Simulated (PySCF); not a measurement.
# C3H3LaO2 (La(mal)+): the cost of one run

The runs use PySCF 2.14.0; PBE0, La lcecp-0-SVP with ECP47, O def2-SVP, C def2-SVP, H def2-SVP; scalar-relativistic core potentials, no spin–orbit coupling.

1 further run of the same task is left out (for a known fault of the program).

### 1 Where the work starts

9 atoms, charge 1, spin multiplicity 1.

Bond lengths: La1–O2 2.720 Å, La1–O3 2.720 Å, O2–C4 1.270 Å, O3–C5 1.270 Å, C4–C6 1.405 Å, C4–H7 1.107 Å, C5–C6 1.405 Å, C5–H8 1.107 Å, C6–H9 1.080 Å. Angles: O2–La1–O3 62.0°, La1–O2–C4 141.8°, La1–O3–C5 141.8°, O2–C4–C6 125.3°, O2–C4–H7 115.6°, C6–C4–H7 119.1°, O3–C5–C6 125.3°, O3–C5–H8 115.6°, C6–C5–H8 119.1°, C4–C6–C5 124.0°, C4–C6–H9 118.0°, C5–C6–H9 118.0°.

Coordinates:

```
atom    x (Å)   y (Å)   z (Å)
 La1   0.0000  0.0000  0.0000
  O2   1.4000  0.0000  2.3320
  O3  -1.4000  0.0000  2.3320
  C4   1.2400  0.0000  3.5920
  C5  -1.2400  0.0000  3.5920
  C6   0.0000  0.0000  4.2520
  H7   2.1700  0.0000  4.1920
  H8  -2.1700  0.0000  4.1920
  H9   0.0000  0.0000  5.3320
```

Formal oxidation states: La +2. Ligands: mal is a β-dialdehyde anion (malondialdehyde). Each metal's 1 4f electrons lie in its core potential, so multiplicities, spins and levels count the valence alone. For divalent La, Ce, Gd or Lu the extra electron is normally 5d or 6s, so this core forces an excited configuration.

### 2 SCF at the start, singlet

Input file run.py (the lines that set the calculation):

```python
mol = gto.M(atom='''
La     0.00000     0.00000     0.00000
O      1.40000     0.00000     2.33200
O     -1.40000     0.00000     2.33200
C      1.24000     0.00000     3.59200
C     -1.24000     0.00000     3.59200
C      0.00000     0.00000     4.25200
H      2.17000     0.00000     4.19200
H     -2.17000     0.00000     4.19200
H      0.00000     0.00000     5.33200''',
    basis={'La': 'lcecp-0-SVP', 'O': 'def2-SVP', 'C': 'def2-SVP', 'H': 'def2-SVP'},
    ecp={'La': 'lcecp-0-SVP'},
    charge=1, spin=0)
mf = dft.RKS(mol, xc='PBE0')
mf.grids.atom_grid = (50, 194)  # f atoms: unpruned, at least (60, 302)
mf = mf.density_fit()  # fitting sets: La AutoAux, O def2-universal-JKFIT, C def2-universal-JKFIT, H def2-universal-JKFIT
mf.conv_tol = 1e-08; mf.max_cycle = 55
mf.kernel(dm0)  # dm0: free metal ions and neutral atoms
```

Launch:

```bash
OMP_NUM_THREADS=2 python run.py
```

**Question.** How long does this run take on 2 threads of Arm Neoverse N1, shared host, and how much memory does it need?

About 6 s, with a peak of 0.68 GiB.
